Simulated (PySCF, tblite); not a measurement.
**B2F5HO, a fragment of a glass network (dimer): NMR shifts, core binding energies and electronic excitations**

Wanted: the NMR shifts, core binding energies and electronic excitations for `FB(F)[OH+][B-](F)(F)F`. It is drawn as: B3 B4, F ends, O bridges.

Programs: tblite 0.8.0 and PySCF 2.14.0. All values are calculated, for the isolated system unless a continuum is named. Atoms count from 0, parts from 1.

## (1) The system as given

9 atoms, charge 0, multiplicity 1; geometry: distance geometry start.

## (2) Geometry optimisation with GFN2-xTB

The job: settings as JSON, then the geometry in Å.

```
{"job": {"kind": "relax", "xc": "GFN2-xTB", "basis": "xTB"}, "charge": 0, "multiplicity": 1}
F      1.384506     0.238939     1.507529
B      1.336960    -0.421017     0.235085
F      2.348579    -0.089138    -0.714011
O      0.014459    -0.770023    -0.261630
B     -0.980148     0.307140     0.031582
F     -0.843267     0.795467     1.400787
F     -0.897325     1.400504    -0.899417
F     -2.299144    -0.343323    -0.105405
H     -0.020539    -1.117891    -1.167128
```

Level: GFN2-xTB geometry optimisation, gas phase.

The run is started by

```
> OMP_NUM_THREADS=1 python cluster_run.py task.json out
```

The driver reads the jobs from task.json and runs them one after another.

The program printed:

```text
step      E/eV     max force
  0    -841.44193    4.847
  1    -842.64636    3.072
  2    -843.11809    3.532
  3    -843.31806    0.996
  4    -843.36847    0.839
  5    -843.45717    0.816
  6    -843.47717    0.648
  7    -843.50230    0.593
  8    -843.53443    0.704
  9    -843.57176    0.573
 10    -843.59167    0.266
 11    -843.59693    0.194
 12    -843.60022    0.245
 13    -843.60374    0.221
 14    -843.60579    0.179
 15    -843.60714    0.147
 16    -843.60849    0.147
 17    -843.61048    0.212
 18    -843.61307    0.213
 19    -843.61562    0.164
 20    -843.61754    0.134
 21    -843.61884    0.136
 22    -843.62026    0.182
 23    -843.62233    0.175
 24    -843.62456    0.134
 25    -843.62637    0.128
 26    -843.62779    0.112
 27    -843.62923    0.143
 28    -843.63079    0.122
 29    -843.63213    0.088
 30    -843.63302    0.073
 31    -843.63367    0.073
 32    -843.63436    0.083
 33    -843.63543    0.106
 34    -843.63692    0.129
 35    -843.63843    0.107
 36    -843.63955    0.072
 37    -843.64019    0.056
 38    -843.64049    0.060
 39    -843.64080    0.049
 40    -843.64113    0.059
 41    -843.64178    0.067
 42    -843.64248    0.089
 43    -843.64323    0.081
 44    -843.64376    0.063
 45    -843.64419    0.079
 46    -843.64469    0.080
 47    -843.64548    0.083
 48    -843.64649    0.099
 49    -843.64765    0.115
 50    -843.64857    0.209
 51    -843.65021    0.110
 52    -843.65207    0.078
 53    -843.65353    0.087
 54    -843.65408    0.103
 55    -843.65442    0.075
 56    -843.65465    0.057
 57    -843.65493    0.051
 58    -843.65518    0.062
 59    -843.65546    0.066
 60    -843.65572    0.062
 61    -843.65600    0.055
 62    -843.65634    0.062
 63    -843.65668    0.078
 64    -843.65687    0.092
 65    -843.65708    0.071
 66    -843.65734    0.027
 67    -843.65748    0.045
 68    -843.65759    0.044
 69    -843.65770    0.035
 70    -843.65789    0.036
 71    -843.65821    0.031
 72    -843.65706    0.287
 73    -843.65865    0.079
 74    -843.65896    0.058
 75    -843.65309    0.575
 76    -843.65931    0.049
 77    -843.65956    0.046
 78    -843.65942    0.223
 79    -843.66020    0.018
 80    -843.66036    0.021
 81    -843.66050    0.062
 82    -843.66059    0.033
 83    -843.66073    0.018
 84    -843.66085    0.023
 85    -843.66093    0.028
 86    -843.66098    0.028
 87    -843.66105    0.030
 88    -843.66116    0.028
 89    -843.66128    0.034
 90    -843.66136    0.029
 91    -843.66149    0.036
 92    -843.66161    0.032
 93    -843.66179    0.036
 94    -843.66192    0.029
 95    -843.66201    0.055
 96    -843.66228    0.064
 97    -843.66251    0.065
 98    -843.65985    0.311
 99    -843.66288    0.088
100    -843.66307    0.094
101    -843.66101    0.292
102    -843.66344    0.082
103    -843.66368    0.083
104    -843.66013    0.367
105    -843.66411    0.070
106    -843.66442    0.071
107    -843.66215    0.264
108    -843.66520    0.051
109    -843.66565    0.049
110    -843.66364    0.261
111    -843.66656    0.033
112    -843.66699    0.019
113    -843.66714    0.125
114    -843.66783    0.042
115    -843.66805    0.043
116    -843.66855    0.083
117    -843.66880    0.053
118    -843.66929    0.049
119    -843.66971    0.032
120    -843.66997    0.069
121    -843.67000    0.059
122    -843.67012    0.065
123    -843.67022    0.026
124    -843.67026    0.018
125    -843.67029    0.014
126    -843.67030    0.011
127    -843.67030    0.007
```

Hardware: 1 thread of AMD EPYC 7R43, shared host.

Along the way: (the energy doesn't fall at every step)

```tsv
step	energy from step 0 (eV)	largest force (eV/Å)
0	0.0000	4.8468
5	-2.0152	0.8161
10	-2.1497	0.2656
15	-2.1652	0.1471
20	-2.1756	0.1335
25	-2.1844	0.1287
30	-2.1911	0.0731
35	-2.1965	0.1075
40	-2.1992	0.0590
45	-2.2023	0.0798
50	-2.2066	0.2092
55	-2.2125	0.0758
60	-2.2138	0.0622
65	-2.2151	0.0702
70	-2.2160	0.0362
75	-2.2112	0.5750
80	-2.2184	0.0215
85	-2.2190	0.0275
90	-2.2194	0.0287
95	-2.2201	0.0547
100	-2.2211	0.0947
105	-2.2222	0.0707
110	-2.2217	0.2600
115	-2.2261	0.0435
120	-2.2280	0.0687
125	-2.2284	0.0139
127	-2.2284	0.0061
```

Close pairs (by a distance rule), those that changed most:

```tsv
bond	before (Å)	after (Å)	change (Å)
O3–B4	1.495	2.023	+0.528
B4–F7	1.477	1.320	-0.157
B4–F5	1.460	1.312	-0.148
F0–B1	1.434	1.303	-0.131
B4–F6	1.438	1.312	-0.127
B1–O3	1.455	1.333	-0.122
B1–F2	1.426	1.318	-0.108
O3–H8	0.971	0.962	-0.009
```

Bonds of the start that broke: O3–B4.

## (3) Geometry optimisation at PBE0-D3(BJ)/def2-SVP

The job: settings as JSON, then the geometry in Å.

```
{"job": {"xc": "PBE0", "basis": "def2-SVP", "d3": "d3bj", "grid": 2, "kind": "geom", "shake": 0.01}, "charge": 0, "multiplicity": 1}
F      1.837766     0.740499     0.817658
B      1.508145    -0.261076     0.063341
F      2.479458    -1.046528    -0.323662
O      0.289474    -0.498872    -0.306685
B     -1.436092     0.517315     0.120076
F     -1.410451     0.386869     1.432075
F     -1.084032     1.671967    -0.400671
F     -2.195794    -0.275947    -0.573868
H      0.055775    -1.257374    -0.836813
```

The program printed:

```text
step   0  E = -624.01017172  max force = 0.063258
step   1  E = -624.01636585  max force = 0.006657
step   2  E = -624.01521133  max force = 0.011024
step   3  E = -624.01636534  max force = 0.003574
step   4  E = -624.01653921  max force = 0.001925
step   5  E = -624.01652625  max force = 0.002987
step   6  E = -624.01658251  max force = 0.001127
step   7  E = -624.01658983  max force = 0.000621
step   8  E = -624.01659524  max force = 0.000602
step   9  E = -624.01659871  max force = 0.000617
step  10  E = -624.01660105  max force = 0.000299
optimisation converged
```

It took 72 s on 1 thread of AMD EPYC 7R43, shared host; peak memory 0.6 GiB.

The steps of the relaxation: (the energy doesn't fall at every step)

```tsv
step	energy from step 0 (eV)	largest force component (eV/Å)
0	0.0000	3.2529
1	-0.1686	0.3423
2	-0.1371	0.5669
3	-0.1685	0.1838
4	-0.1733	0.0990
5	-0.1729	0.1536
6	-0.1744	0.0580
7	-0.1746	0.0319
8	-0.1748	0.0310
9	-0.1749	0.0317
10	-0.1750	0.0154
```

Distances of close pairs at the start and the end, largest changes first:

```tsv
bond	before (Å)	after (Å)	change (Å)
B1–O3	1.296	1.358	+0.062
B4–F7	1.299	1.328	+0.028
F0–B1	1.296	1.308	+0.011
B1–F2	1.308	1.318	+0.010
O3–H8	0.954	0.964	+0.010
B4–F6	1.315	1.320	+0.005
B4–F5	1.319	1.320	+0.002
```

The end geometry stands in the next job.

```tsv
at the end point	value
rotational constants (GHz, main isotopes)	3.478, 1.086, 0.987
dipole moment (D)	2.72
```

## (4) Nuclear shieldings: PBE0/pcSseg-2

The job: settings as JSON, then the geometry in Å.

```
{"job": {"kind": "nmr", "xc": "PBE0", "basis": "pcSseg-2"}, "charge": 0, "multiplicity": 1}
F      1.846550     0.712292     0.806809
B      1.541650    -0.325238     0.071796
F      2.484644    -1.152571    -0.332515
O      0.244420    -0.537140    -0.268063
B     -1.499980     0.570301     0.165196
F     -1.481298     0.388552     1.472823
F     -1.078905     1.716484    -0.336456
F     -2.257309    -0.222186    -0.583723
H      0.074217    -1.313860    -0.813619
```

With the program's defaults for keys left out, this is: GIAO PBE0/pcSseg-2 NMR shielding, non-relativistic, gas phase.

The program printed:

```text
coarse grid: 9312 points
cycle   1  E = -624.5953553419  dE =  1.026e+00  |g| = 1.091e+00  |ddm| = 2.021e+00
cycle   2  E = -624.4717613035  dE =  1.236e-01  |g| = 1.461e+00  |ddm| = 9.683e-01
cycle   3  E = -624.7740863843  dE = -3.023e-01  |g| = 3.179e-02  |ddm| = 5.370e-01
cycle   4  E = -624.7741917449  dE = -1.054e-04  |g| = 1.899e-02  |ddm| = 2.203e-02
cycle   5  E = -624.7742337054  dE = -4.196e-05  |g| = 7.937e-03  |ddm| = 8.877e-03
cycle   6  E = -624.7742433689  dE = -9.664e-06  |g| = 6.574e-04  |ddm| = 3.095e-03
final grid: 97016 points
cycle   7  E = -624.7629916419  dE = -2.346e-04  |g| = 4.927e-03  |ddm| = 4.234e-02
cycle   8  E = -624.7629898318  dE =  1.810e-06  |g| = 5.662e-03  |ddm| = 3.237e-03
cycle   9  E = -624.7629941758  dE = -4.344e-06  |g| = 9.100e-04  |ddm| = 2.098e-03
cycle  10  E = -624.7629942905  dE = -1.147e-07  |g| = 3.240e-04  |ddm| = 4.444e-04
cycle  11  E = -624.7629943062  dE = -1.571e-08  |g| = 5.471e-05  |ddm| = 1.292e-04
cycle  12  E = -624.7629943067  dE = -4.732e-10  |g| = 7.911e-06  |ddm| = 3.032e-05
converged SCF energy = -624.7629943067

GIAO shielding tensors (ppm)
atom      isotropic    diamagn.    paramagn.     s11        s22        s33       span
  0 F      308.248     466.779    -158.531    192.350    348.617    383.778    191.428
  1 B       86.718     194.094    -107.375     79.674     85.269     95.212     15.538
  2 F      303.732     466.368    -162.636    189.879    355.206    366.112    176.233
  3 O      225.602     393.331    -167.730    160.159    238.667    277.978    117.819
  4 B       91.671     191.138     -99.467     80.795     95.722     98.495     17.700
  5 F      309.155     465.961    -156.806    200.214    357.765    369.486    169.272
  6 F      309.105     466.217    -157.112    200.286    357.539    369.490    169.205
  7 F      311.833     466.531    -154.698    203.261    360.784    371.453    168.192
  8 H       26.939      32.059      -5.120     19.512     25.020     36.284     16.772
```

Wall time 37 s (1 thread of AMD EPYC 7R43, shared host); peak memory 1.1 GiB.

The references, computed at this level on geometries of the same kind, shield at (ppm): ¹H TMS 31.25, ¹⁹F CFCl3 175.8, ¹⁷O H2O 328.2, ¹¹B BF3·OEt2 99.1. Their shielding less the atom's gives the shift. The references are single molecules in the gas phase, so shifts against H2O, NH3, PH3, H3PO4 or CFCl3 are not on the usual liquid scales and can be off by tens of ppm. Each atom is listed at this fixed geometry, with no averaging over motion; a spectrum would average atoms that exchange fast.

```tsv
atoms	σ (ppm)	δ (ppm)
H8	26.94	4.31
F2	303.7	-127.9
F0	308.2	-132.4
F6	309.1	-133.3
F5	309.2	-133.3
F7	311.8	-136.0
B1	86.7	12.4
B4	91.7	7.4
O3	225.6	102.5
```

Charges from the same density, by scheme (e):

```tsv
atoms	Mulliken	IAO	Hirshfeld	ESP fit
F0	-0.31	-0.31	-0.13	-0.28
B1	0.89	0.87	0.39	0.94
F2	-0.33	-0.33	-0.14	-0.33
O3	-0.45	-0.51	-0.19	-0.69
B4	0.95	0.91	0.34	0.84
F5	-0.33	-0.34	-0.16	-0.30
F6	-0.33	-0.34	-0.16	-0.30
F7	-0.35	-0.36	-0.17	-0.32
```

Mayer bond orders: F0–B1 1.11, B1–F2 1.07, B1–O3 1.10, B4–F5 1.06, B4–F6 1.06, B4–F7 1.02.

(Part 1 of 2 ends here.)
